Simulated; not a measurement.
# Cd2As3: one candidate structure, part 3 of 4

Where does Cd2As3 go from the start given, A-type sesquioxide type (P-3m1, No. 164)?

DFT PBE, scalar-relativistic, plane waves, PAW.

## 4. Full relaxation

input.yaml reads:

```yaml
crystal:
  lattice:
    - [4.3649927938, 0.0, 0.0]
    - [-2.1824963969, 3.7801946468, 0.0]
    - [0.0, 0.0, 6.9639518242]
  atoms:
    - { symbol: Cd, position: [0.3333333333, 0.6666666667, 0.3729571649] }
    - { symbol: Cd, position: [0.6666666667, 0.3333333333, 0.6270428351] }
    - { symbol: As, position: [0.0, 0.0, 0.0] }
    - { symbol: As, position: [0.3333333333, 0.6666666667, 0.8071751498] }
    - { symbol: As, position: [0.6666666667, 0.3333333333, 0.1928248502] }
basis:
  ecutwfc: 420
kpoints:
  mp_grid: { grid: [12, 12, 6] }
hamiltonian:
  xc: pbe
scf:
  occupations: { method: gaussian, width: 0.1 }
output:
  forces: true
  stress: true
  eigenvalues: true
relax:
  adjacent_minimum: "off"
  f_tol: 0.01
  max_steps: 80
  cell: { stress_tol: 0.05 }
```

Command:

```
> dft run input.yaml --threads 1 --pin off --max-ram 2560MiB --backend cpu --events-out ev --progress --plain --runs-dir out
```

Output:

```text
Warning: RAYON_NUM_THREADS=1 ignored (pool sized by the plan → 1); use --threads N
Engine: dft, aarch64-unknown-linux-gnu
Pseudopotentials: kind: paw
Pseudopotential: Cd, paw, valence charge 20, recommended cutoff 420 eV (normal), Cd.paw
Pseudopotential: As, paw, valence charge 15, recommended cutoff 420 eV (normal), As.paw
Functional definition: PBE
  parameter kappa = 0.804
  parameter beta = 0.06672455060314922
  exchange = pbe_x(kappa = kappa, mu = beta*pi^2/3)
  correlation = pbe_c(beta = beta)
Crystal: 5 atoms, lattice volume = 114.909 Å³
Basis set: ecut = 420 eV, 2297 PW (Γ), exchange–correlation on 60×60×96 points (8 copies of the dense FFT grid, shifted against one another)
Bands: 51, of which v1, the nominal top of the filled ones, is band 43 counted from 1 (42 counted from 0)
Symmetry: 12 space group operations
Space group: P-3m1 (ITA 164), of the structure as read, at distance tolerance 4.9e-5 Å
k-points: 100 of 864
Non-local potential: Cd, projectors of the file, l = 0: 3, l = 1: 2, l = 2: 2, l = 3: 1
Non-local potential: As, projectors of the file, l = 0: 2, l = 1: 2, l = 2: 3, l = 3: 1
PAW form: soft (Blöchl's): semilocal exchange-correlation on the pseudo side does not see the compensation charge
PAW one-centre angular grid: Cd, 590 points (default); XC on 64 Gauss nodes
PAW one-centre angular grid: As, 590 points (default); XC on 64 Gauss nodes
Initial density: superposition of atomic densities (neutral atoms: chi_scale 0, normalization atom), corrected by the library's trained network
Initial wavefunctions: pseudopotential atomic-orbital guess
Functional: x = pbe(κ = 0.804, μ = 0.2195149727645171), c = pbe(β = 0.06672455060314922)
SCF iter   1: F=—  HF=-31076.645403 eV  |F-HF|=—  |Δ(HF+E_count)|=         —  Δρ=1.06e-3  dr2=2.31e-3  ethr=1.77e-3  ⟨swp⟩=6.8  Hψ=17451  notcnv=0  defer=4
preconditioner: auto → LDOS  [metal: Δε(μ)=0.032 eV  Ē_g=10.648 eV  σ=0.100 eV  W_gap=0.17  n_scr=34 (ndim 8)  ℏωp=21.6 eV  f_vac=0.045  D(μ)=2.60/eV (n_scr^D=22)  β→1.0]
SCF iter   2: F=—  HF=-31076.646036 eV  |F-HF|=—  |Δ(HF+E_count)|=   6.34e-4  Δρ=5.76e-4  dr2=4.57e-4  ethr=2.72e-6  ⟨swp⟩=2.0  Hψ=7870  notcnv=0  defer=5
SCF iter   3: F=—  HF=-31076.645947 eV  |F-HF|=—  |Δ(HF+E_count)|=   8.90e-5  Δρ=2.92e-4  dr2=1.32e-4  ethr=5.38e-7  ⟨swp⟩=2.0  Hψ=8937  notcnv=0  defer=5
SCF iter   4: F=—  HF=-31076.645918 eV  |F-HF|=—  |Δ(HF+E_count)|=   2.94e-5  Δρ=7.68e-5  dr2=1.57e-5  ethr=1.55e-7  ⟨swp⟩=2.0  Hψ=6325  notcnv=0  defer=5
SCF iter   5: F=—  HF=-31076.645905 eV  |F-HF|=—  |Δ(HF+E_count)|=   1.31e-5  Δρ=3.00e-5  dr2=8.54e-7  ethr=1.85e-8  ⟨swp⟩=2.0  Hψ=6574  notcnv=0  defer=5
SCF iter   6: F=-31076.645904 eV  HF=-31076.645904 eV  |F-HF|=6.17e-9  |Δ(HF+E_count)|=   2.61e-7  Δρ=3.97e-6  dr2=1.98e-8  ethr=1.18e-10  ⟨swp⟩=6.4  Hψ=22191  notcnv=0
SCF 1 converged in 6 iterations: F = -31076.645904 eV  dr2 = 1.98e-8
relax step   1: F+E_penalty+E_count = -31076.64590439 eV  Δ(F+E_penalty+E_count) = +0.000e0 eV  max|allowed force component| = 6.480e-2 eV/Å  Δτ_max = 0.0000 Å  P = +0.095 GPa  Ω = 114.909 Å³  (6 SCF iters, dr2 threshold 1.00e-7 eV, accepted)
Crystal: 5 atoms, lattice volume = 115.831 Å³
Basis set: ecut = 420 eV, 2249 PW (Γ), exchange–correlation on 60×60×96 points (8 copies of the dense FFT grid, shifted against one another)
Initial density: handed on by an earlier stage of this run
Initial wavefunctions: those handed on with the density
iter 1 solved again at ethr=1.55e-5 eV; its pass at ethr=3.10e-3 eV (dr2=1.32e-2 eV) is discarded
SCF iter   1: F=—  HF=-31076.664893 eV  |F-HF|=—  |Δ(HF+E_count)|=         —  Δρ=2.77e-3  dr2=1.31e-2  ethr=1.55e-5  ⟨swp⟩=1.3  Hψ=22149  notcnv=0
preconditioner: auto → LDOS  [metal: Δε(μ)=0.013 eV  Ē_g=10.643 eV  σ=0.100 eV  W_gap=0.07  n_scr=34 (ndim 8)  ℏωp=21.5 eV  f_vac=0.042  D(μ)=2.59/eV (n_scr^D=22)  β→1.0]
SCF iter   2: F=—  HF=-31076.663844 eV  |F-HF|=—  |Δ(HF+E_count)|=   1.05e-3  Δρ=2.01e-3  dr2=5.49e-3  ethr=1.54e-5  ⟨swp⟩=2.0  Hψ=9016  notcnv=0
SCF iter   3: F=—  HF=-31076.661985 eV  |F-HF|=—  |Δ(HF+E_count)|=   1.86e-3  Δρ=4.02e-4  dr2=4.27e-4  ethr=6.45e-6  ⟨swp⟩=2.0  Hψ=8337  notcnv=0
SCF iter   4: F=—  HF=-31076.661895 eV  |F-HF|=—  |Δ(HF+E_count)|=   8.92e-5  Δρ=1.75e-4  dr2=4.26e-5  ethr=5.03e-7  ⟨swp⟩=2.0  Hψ=6779  notcnv=0
SCF iter   5: F=—  HF=-31076.661884 eV  |F-HF|=—  |Δ(HF+E_count)|=   1.10e-5  Δρ=4.08e-5  dr2=1.87e-6  ethr=5.01e-8  ⟨swp⟩=2.0  Hψ=8942  notcnv=0
SCF iter   6: F=-31076.661884 eV  HF=-31076.661884 eV  |F-HF|=1.27e-7  |Δ(HF+E_count)|=   2.19e-7  Δρ=9.94e-6  dr2=1.96e-7  ethr=5.88e-10  ⟨swp⟩=6.0  Hψ=21975  notcnv=0
SCF 2 converged in 6 iterations: F = -31076.661884 eV  dr2 = 1.96e-7
relax step   2: F+E_penalty+E_count = -31076.66188400 eV  Δ(F+E_penalty+E_count) = -1.598e-2 eV  max|allowed force component| = 1.540e-1 eV/Å  Δτ_max = 0.0448 Å  P = -0.305 GPa  Ω = 115.831 Å³  energy of the carried Pulay correction = -2.201e-4 eV  (6 SCF iters, dr2 threshold 5.00e-7 eV, accepted)
Crystal: 5 atoms, lattice volume = 115.635 Å³
Basis set: ecut = 420 eV, 2251 PW (Γ), exchange–correlation on 60×60×96 points (8 copies of the dense FFT grid, shifted against one another)
iter 1 solved again at ethr=5.80e-6 eV; its pass at ethr=3.10e-3 eV (dr2=4.93e-3 eV) is discarded
SCF iter   1: F=—  HF=-31076.674410 eV  |F-HF|=—  |Δ(HF+E_count)|=         —  Δρ=1.13e-3  dr2=4.98e-3  ethr=5.80e-6  ⟨swp⟩=1.3  Hψ=22541  notcnv=0
preconditioner: auto → LDOS  [metal: Δε(μ)=0.020 eV  Ē_g=10.652 eV  σ=0.100 eV  W_gap=0.11  n_scr=34 (ndim 8)  ℏωp=21.6 eV  f_vac=0.040  D(μ)=2.54/eV (n_scr^D=22)  β→1.0]
SCF iter   2: F=—  HF=-31076.673914 eV  |F-HF|=—  |Δ(HF+E_count)|=   4.96e-4  Δρ=8.20e-4  dr2=1.46e-3  ethr=5.80e-6  ⟨swp⟩=2.0  Hψ=8094  notcnv=0
SCF iter   3: F=—  HF=-31076.673524 eV  |F-HF|=—  |Δ(HF+E_count)|=   3.90e-4  Δρ=1.29e-4  dr2=7.48e-5  ethr=1.72e-6  ⟨swp⟩=2.0  Hψ=8070  notcnv=0
SCF iter   4: F=—  HF=-31076.673501 eV  |F-HF|=—  |Δ(HF+E_count)|=   2.29e-5  Δρ=5.07e-5  dr2=5.76e-6  ethr=8.80e-8  ⟨swp⟩=2.0  Hψ=8600  notcnv=0
SCF iter   5: F=-31076.673498 eV  HF=-31076.673498 eV  |F-HF|=3.16e-8  |Δ(HF+E_count)|=   2.68e-6  Δρ=1.19e-5  dr2=1.97e-7  ethr=5.88e-10  ⟨swp⟩=4.2  Hψ=25492  notcnv=0
SCF 3 converged in 5 iterations: F = -31076.673498 eV  dr2 = 1.97e-7
relax step   3: F+E_penalty+E_count = -31076.67349841 eV  Δ(F+E_penalty+E_count) = -1.161e-2 eV  max|allowed force component| = 6.799e-2 eV/Å  Δτ_max = 0.0193 Å  P = -0.250 GPa  Ω = 115.635 Å³  energy of the carried Pulay correction = -1.735e-4 eV  (5 SCF iters, dr2 threshold 5.00e-7 eV, accepted)
Crystal: 5 atoms, lattice volume = 113.642 Å³
Basis set: ecut = 420 eV, 2191 PW (Γ), exchange–correlation on 60×60×96 points (8 copies of the dense FFT grid, shifted against one another)
iter 1 solved again at ethr=3.00e-5 eV; its pass at ethr=3.10e-3 eV (dr2=2.55e-2 eV) is discarded
SCF iter   1: F=—  HF=-31076.680681 eV  |F-HF|=—  |Δ(HF+E_count)|=         —  Δρ=1.96e-3  dr2=2.55e-2  ethr=3.00e-5  ⟨swp⟩=2.0  Hψ=26187  notcnv=0
preconditioner: auto → LDOS  [metal: Δε(μ)=0.017 eV  Ē_g=10.760 eV  σ=0.100 eV  W_gap=0.10  n_scr=36 (ndim 8)  ℏωp=21.8 eV  f_vac=0.036  D(μ)=2.15/eV (n_scr^D=10)  β→1.0]
SCF iter   2: F=—  HF=-31076.677603 eV  |F-HF|=—  |Δ(HF+E_count)|=   3.08e-3  Δρ=1.22e-3  dr2=3.58e-3  ethr=3.00e-5  ⟨swp⟩=2.1  Hψ=6806  notcnv=0
SCF iter   3: F=—  HF=-31076.676788 eV  |F-HF|=—  |Δ(HF+E_count)|=   8.15e-4  Δρ=2.42e-4  dr2=3.08e-4  ethr=4.22e-6  ⟨swp⟩=2.0  Hψ=6236  notcnv=0
SCF iter   4: F=—  HF=-31076.676769 eV  |F-HF|=—  |Δ(HF+E_count)|=   1.93e-5  Δρ=7.11e-5  dr2=2.03e-5  ethr=3.62e-7  ⟨swp⟩=2.0  Hψ=5993  notcnv=0
SCF iter   5: F=-31076.676767 eV  HF=-31076.676767 eV  |F-HF|=5.95e-8  |Δ(HF+E_count)|=   1.64e-6  Δρ=1.80e-5  dr2=3.31e-7  ethr=5.88e-10  ⟨swp⟩=5.0  Hψ=25849  notcnv=0
SCF 4 converged in 5 iterations: F = -31076.676767 eV  dr2 = 3.31e-7
relax step   4: F+E_penalty+E_count = -31076.67676698 eV  Δ(F+E_penalty+E_count) = -3.269e-3 eV  max|allowed force component| = 9.267e-2 eV/Å  Δτ_max = 0.0054 Å  P = +0.818 GPa  Ω = 113.642 Å³  energy of the carried Pulay correction = +3.052e-4 eV  (5 SCF iters, dr2 threshold 5.00e-7 eV, accepted)
Crystal: 5 atoms, lattice volume = 115.288 Å³
Basis set: ecut = 420 eV, 2275 PW (Γ), exchange–correlation on 60×60×96 points (8 copies of the dense FFT grid, shifted against one another)
iter 1 solved again at ethr=1.05e-6 eV; its pass at ethr=3.10e-3 eV (dr2=8.94e-4 eV) is discarded
SCF iter   1: F=—  HF=-31076.681860 eV  |F-HF|=—  |Δ(HF+E_count)|=         —  Δρ=8.07e-4  dr2=9.11e-4  ethr=1.05e-6  ⟨swp⟩=2.1  Hψ=25609  notcnv=0
preconditioner: auto → LDOS  [metal: Δε(μ)=0.017 eV  Ē_g=10.664 eV  σ=0.100 eV  W_gap=0.10  n_scr=36 (ndim 8)  ℏωp=21.6 eV  f_vac=0.036  D(μ)=2.25/eV (n_scr^D=10)  β→1.0]
SCF iter   2: F=—  HF=-31076.681745 eV  |F-HF|=—  |Δ(HF+E_count)|=   1.15e-4  Δρ=4.16e-4  dr2=3.45e-4  ethr=1.05e-6  ⟨swp⟩=2.0  Hψ=8065  notcnv=0
SCF iter   3: F=—  HF=-31076.681660 eV  |F-HF|=—  |Δ(HF+E_count)|=   8.45e-5  Δρ=1.36e-4  dr2=2.42e-5  ethr=4.06e-7  ⟨swp⟩=2.3  Hψ=7821  notcnv=0
SCF iter   4: F=—  HF=-31076.681654 eV  |F-HF|=—  |Δ(HF+E_count)|=   6.04e-6  Δρ=2.47e-5  dr2=1.02e-6  ethr=2.85e-8  ⟨swp⟩=2.0  Hψ=8579  notcnv=0
SCF iter   5: F=-31076.681654 eV  HF=-31076.681654 eV  |F-HF|=1.76e-8  |Δ(HF+E_count)|=   2.02e-7  Δρ=7.96e-6  dr2=7.20e-8  ethr=5.88e-10  ⟨swp⟩=6.5  Hψ=22013  notcnv=0
SCF 5 converged in 5 iterations: F = -31076.681654 eV  dr2 = 7.20e-8
relax step   5: F+E_penalty+E_count = -31076.68165411 eV  Δ(F+E_penalty+E_count) = -4.887e-3 eV  max|allowed force component| = 2.135e-2 eV/Å  Δτ_max = 0.0178 Å  P = -0.110 GPa  Ω = 115.288 Å³  energy of the carried Pulay correction = -9.079e-5 eV  (5 SCF iters, dr2 threshold 5.00e-7 eV, accepted)
Crystal: 5 atoms, lattice volume = 115.090 Å³
iter 1 solved again at ethr=2.70e-7 eV; its pass at ethr=3.10e-3 eV (dr2=2.30e-4 eV) is discarded
SCF iter   1: F=—  HF=-31076.681943 eV  |F-HF|=—  |Δ(HF+E_count)|=         —  Δρ=3.07e-4  dr2=2.35e-4  ethr=2.70e-7  ⟨swp⟩=3.2  Hψ=25039  notcnv=0
preconditioner: auto → LDOS  [metal: Δε(μ)=0.010 eV  Ē_g=10.669 eV  σ=0.100 eV  W_gap=0.06  n_scr=36 (ndim 8)  ℏωp=21.6 eV  f_vac=0.036  D(μ)=2.31/eV (n_scr^D=10)  β→1.0]
SCF iter   2: F=—  HF=-31076.681933 eV  |F-HF|=—  |Δ(HF+E_count)|=   9.97e-6  Δρ=2.57e-4  dr2=1.22e-4  ethr=2.70e-7  ⟨swp⟩=2.0  Hψ=7710  notcnv=0
SCF iter   3: F=—  HF=-31076.681898 eV  |F-HF|=—  |Δ(HF+E_count)|=   3.55e-5  Δρ=3.58e-5  dr2=2.86e-6  ethr=1.43e-7  ⟨swp⟩=2.0  Hψ=6833  notcnv=0
SCF iter   4: F=—  HF=-31076.681904 eV  |F-HF|=—  |Δ(HF+E_count)|=   6.46e-6  Δρ=1.98e-5  dr2=5.15e-7  ethr=3.37e-9  ⟨swp⟩=2.0  Hψ=7864  notcnv=0
SCF iter   5: F=-31076.681904 eV  HF=-31076.681904 eV  |F-HF|=4.75e-9  |Δ(HF+E_count)|=   1.30e-7  Δρ=3.21e-6  dr2=1.35e-8  ethr=5.07e-11  ⟨swp⟩=3.4  Hψ=22132  notcnv=0
SCF 6 converged in 5 iterations: F = -31076.681904 eV  dr2 = 1.35e-8
relax step   6: F+E_penalty+E_count = -31076.68190390 eV  Δ(F+E_penalty+E_count) = -2.498e-4 eV  max|allowed force component| = 1.740e-3 eV/Å  Δτ_max = 0.0047 Å  P = +0.009 GPa  Ω = 115.090 Å³  energy of the carried Pulay correction = -4.329e-5 eV  (5 SCF iters, dr2 threshold 4.31e-8 eV, accepted)
Basis set: ecut = 420 eV, 2275 PW (Γ), exchange–correlation on 60×60×100 points (8 copies of the dense FFT grid, shifted against one another)
Initial wavefunctions: pseudopotential atomic-orbital guess (no wavefunctions were taken with the density)
iter 1 solved again at ethr=5.94e-8 eV; its pass at ethr=3.10e-3 eV (dr2=5.05e-5 eV) is discarded
SCF iter   1: F=—  HF=-31076.682052 eV  |F-HF|=—  |Δ(HF+E_count)|=         —  Δρ=1.00e-4  dr2=1.60e-6  ethr=5.94e-8  ⟨swp⟩=3.0  Hψ=29391  notcnv=0
preconditioner: auto → LDOS  [metal: Δε(μ)=0.003 eV  Ē_g=10.670 eV  σ=0.100 eV  W_gap=0.02  n_scr=36 (ndim 8)  ℏωp=21.6 eV  f_vac=0.036  D(μ)=2.30/eV (n_scr^D=10)  β→1.0]
SCF iter   2: F=—  HF=-31076.682062 eV  |F-HF|=—  |Δ(HF+E_count)|=   9.86e-6  Δρ=1.41e-5  dr2=1.31e-7  ethr=1.88e-9  ⟨swp⟩=2.0  Hψ=9364  notcnv=0
SCF iter   3: F=—  HF=-31076.682062 eV  |F-HF|=—  |Δ(HF+E_count)|=   2.58e-8  Δρ=1.01e-5  dr2=8.36e-8  ethr=1.54e-10  ⟨swp⟩=2.0  Hψ=9364  notcnv=0
SCF iter   4: F=—  HF=-31076.682062 eV  |F-HF|=—  |Δ(HF+E_count)|=   3.23e-8  Δρ=2.16e-6  dr2=4.03e-9  ethr=9.84e-11  ⟨swp⟩=2.0  Hψ=8216  notcnv=0
SCF iter   5: F=—  HF=-31076.682062 eV  |F-HF|=—  |Δ(HF+E_count)|=   1.83e-9  Δρ=5.94e-7  dr2=2.85e-10  ethr=4.74e-12  ⟨swp⟩=2.0  Hψ=8419  notcnv=0
SCF iter   6: F=-31076.682062 eV  HF=-31076.682062 eV  |F-HF|=1.09e-11  |Δ(HF+E_count)|=  9.46e-11  Δρ=6.46e-8  dr2=5.02e-12  ethr=1.00e-12  ⟨swp⟩=4.0  Hψ=16122  notcnv=0
SCF 7 converged in 6 iterations: F = -31076.682062 eV  dr2 = 5.02e-12
relax step   7: F+E_penalty+E_count = -31076.68206199 eV  Δ(F+E_penalty+E_count) = -1.581e-4 eV  max|allowed force component| = 1.771e-3 eV/Å  Δτ_max = 0.0000 Å  P = +0.013 GPa  Ω = 115.090 Å³  stress off target by 3.31e-2 GPa  SCF on the basis re-selected at this cell (its energy is not comparable with the rows above)  (6 SCF iters)
basis re-selected at this cell: Δ(F+E_penalty+E_count) = -1.581e-4 eV, ΔP = +0.004 GPa vs the last step (what re-selecting the basis moved, of the pressure what is left beyond the Pulay correction that the steps carried, after the strain that the cell walked since its last selection, with what the two solves' SCF thresholds leave and, on support functions, any second-order correction that the steps lacked; it is no measure of the basis error at this ecutwfc). The dense FFT grid was sized anew with the basis: this SCF ran on 30×30×50 points, the steps before it on 30×30×48, so part of this shift can come from that change (see relax.cell in the input reference). This SCF's stress stands 3.31e-2 GPa from its target on what of the cell is left free (relax.cell.stress_tol is 5.00e-2 GPa) and its largest allowed force component is 1.77e-3 eV/Å (relax.f_tol is 1.00e-2 eV/Å): within both
SCF converged after 6 iterations
Free energy (F): -31076.682062 eV
Harris-Foulkes:  -31076.682062 eV  (|F-HF|=1.09e-11)
Internal energy: -31076.670563 eV  (E = F + TS)
E sigma→0 (E₀):  -31076.676312 eV
Entropy (-TS):   -0.011499 eV (-2.300 meV/atom)
Fermi energy:    11.076087 eV
--- Per-component energies (eV) ---
  E_band       = -1593.244006
  E_kinetic    = 1314.972355
  E_local      = -11593.963859  (includes V_loc(G=0)·N_el)
  E_nonlocal   = -1947.831078
  E_hartree    = 5846.078693
  E_xc         = -590.543444
  E_vxc        = -680.089610  (∫ρ·V_xc dr)
  E_paw        = -13668.278947  (= ΣΔE_a)
  E_vpaw       = -378.489086  (= ΣTr[D̂ρ^β])
  E_aug_tail   = 0.000050  (compensation charges beyond the density's cutoff)
  E_ewald      = -10437.104332
  E_smearing   = -0.011499  (= −TS)
  E_closure    = 0.000000  (closes the sum)
  Σ components = -31076.682062   (vs F -31076.682062, Δ=0.00e0)
--- Forces (eV/Å), atoms counted from 1 ---
  atom   1  Cd    -0.00000000    -0.00000000    -0.00097051
  atom   2  Cd    -0.00000000     0.00000000     0.00097051
  atom   3  As     0.00000000     0.00000000     0.00000000
  atom   4  As     0.00000000    -0.00000000    -0.00177130
  atom   5  As     0.00000000     0.00000000     0.00177130
  max |Σ_I F_I| component: 9.25e-18 eV/Å
--- Stress (GPa, compression-positive) ---
        0.003640       0.000000       0.000000
        0.000000       0.003640      -0.000000
        0.000000      -0.000000       0.033065
  P = ⅓ Tr σ = 0.0134 GPa (0.134 kbar)
--- Band table (eV; the first three rows and the last of 100) ---
  k-point 0: bands = ["-91.7747", "-91.7723", "-52.8378", "-52.8357", "-52.8357", "-52.8248", "-52.8237", "-52.8237", "-25.2187", "-25.2187", "-25.2125", "-25.2125", "-25.2101", "-24.6861", "-24.6858", "-24.6817", "-24.6817", "-24.6812", "-24.6812", "-24.6632", "-24.6632", "-24.6625", "-24.6625", "-2.3589", "-0.0526", "1.9036", "1.9036", "1.9794", "1.9794", "2.1036", "2.2112", "2.4248", "2.4248", "2.6489", "2.7131", "2.7131", "6.5094", "8.9374", "8.9374", "9.7158", "10.0529", "10.0529", "10.5100", "11.9395", "12.6188", "12.6188", "14.8839", "14.9978", "15.5995", "15.5995", "17.5407"]
  k-point 1: bands = ["-91.7747", "-91.7723", "-52.8378", "-52.8357", "-52.8357", "-52.8248", "-52.8237", "-52.8237", "-25.2187", "-25.2187", "-25.2125", "-25.2125", "-25.2101", "-24.6861", "-24.6858", "-24.6817", "-24.6817", "-24.6812", "-24.6812", "-24.6632", "-24.6632", "-24.6625", "-24.6625", "-2.3436", "-0.1111", "1.8747", "1.9032", "1.9032", "1.9788", "1.9788", "2.4256", "2.4256", "2.4578", "2.7134", "2.7134", "2.7649", "6.3872", "8.9321", "8.9321", "9.6094", "10.0967", "10.0967", "10.4945", "12.1980", "12.4801", "12.4801", "14.3481", "15.5310", "15.7959", "15.7959", "17.2009"]
  k-point 2: bands = ["-91.7747", "-91.7723", "-52.8378", "-52.8357", "-52.8357", "-52.8248", "-52.8237", "-52.8237", "-25.2187", "-25.2187", "-25.2125", "-25.2125", "-25.2101", "-24.6861", "-24.6858", "-24.6817", "-24.6817", "-24.6812", "-24.6812", "-24.6632", "-24.6632", "-24.6625", "-24.6625", "-2.3116", "-0.2252", "1.7290", "1.9023", "1.9023", "1.9776", "1.9776", "2.4273", "2.4273", "2.5273", "2.7139", "2.7139", "3.1320", "6.1124", "8.9220", "8.9220", "9.4422", "10.1925", "10.1925", "10.4769", "12.2226", "12.2226", "12.7336", "13.8416", "15.9570", "16.1186", "16.1186", "17.1086"]
  k-point 99: bands = ["-91.7735", "-91.7735", "-52.8386", "-52.8386", "-52.8376", "-52.8226", "-52.8226", "-52.8223", "-25.2178", "-25.2178", "-25.2121", "-25.2121", "-25.2097", "-24.6856", "-24.6856", "-24.6831", "-24.6817", "-24.6817", "-24.6814", "-24.6632", "-24.6627", "-24.6624", "-24.6624", "0.0293", "0.0293", "0.0496", "1.9082", "2.1471", "2.1782", "2.1782", "2.3809", "2.3809", "2.4064", "2.6789", "2.7217", "2.7217", "5.7682", "5.7682", "6.6729", "9.3955", "9.3955", "10.2733", "10.2733", "10.4708", "11.6688", "15.1138", "15.1138", "15.4789", "16.3577", "16.9296", "16.9296"]
--- Relaxed structure (6 steps of the walk, 6 accepted, 1 SCFs on fresh bases) ---
  F+E_penalty+E_count = -31076.68206199 eV   max|allowed force component| = 1.771e-3 eV/Å   (the final SCF, on the basis selected at the relaxed cell)
  cell:  # Å, volume = 115.0896 Å³
    - [4.227403157042892, -3.688911633606444e-33, 0.0]
    - [-2.113701578521446, 3.661038526037682, 1.2379428349699144e-32]
    - [0.0, 2.2805635871633496e-32, 7.436322991488323]
  atoms:
    - { symbol: Cd, position: [0.33333333333333337, 0.6666666666666667, 0.3798164912639608] }
    - { symbol: Cd, position: [0.6666666666666667, 0.33333333333333337, 0.6201835087360389] }
    - { symbol: As, position: [-3.1293435412366933e-34, -1.6982634708383117e-35, 8.236092143148846e-84] }
    - { symbol: As, position: [0.33333333333333337, 0.6666666666666667, 0.8072966441160504] }
    - { symbol: As, position: [0.6666666666666667, 0.33333333333333337, 0.1927033558839496] }
```

It took 3.2 min on 1 thread of Arm Neoverse V2, shared host; peak memory 0.66 GiB.

The steps of the relaxation:

| step | E - E(step 1) (eV/cell) | largest force component (eV/Å) | pressure (GPa) | volume (Å³) |
| --- | --- | --- | --- | --- |
| 1 | 0.0000 | 0.0648 | 0.09 | 114.91 |
| 2 | -0.0160 | 0.1540 | -0.31 | 115.83 |
| 3 | -0.0276 | 0.0680 | -0.25 | 115.63 |
| 4 | -0.0309 | 0.0927 | 0.82 | 113.64 |
| 5 | -0.0357 | 0.0214 | -0.11 | 115.29 |
| 6 | -0.0360 | 0.0017 | 0.01 | 115.09 |
| 7 | -0.0362 | 0.0018 | 0.01 | 115.09 |

Step 1 is the start. Step 7 repeats the geometry before it on a plane-wave basis chosen anew for that cell, so its energy need not be comparable with the rows above.

|  | before | after | change |
| --- | --- | --- | --- |
| a (Å) | 4.365 | 4.227 | -3.2 % |
| b (Å) | 4.365 | 4.227 | -3.2 % |
| c (Å) | 6.964 | 7.436 | +6.8 % |
| volume (Å³/atom) | 22.98 | 23.02 | +0.2 % |
| shortest distance (Å) | 2.815 | 2.809 | -0.2 % |
| space group (0.01 Å) | P-3m1 | P-3m1 | same |

Forces and stress were held to the start's 12 operations: a distortion of lower symmetry was not tested.

(Continued in part 4 of 4.)
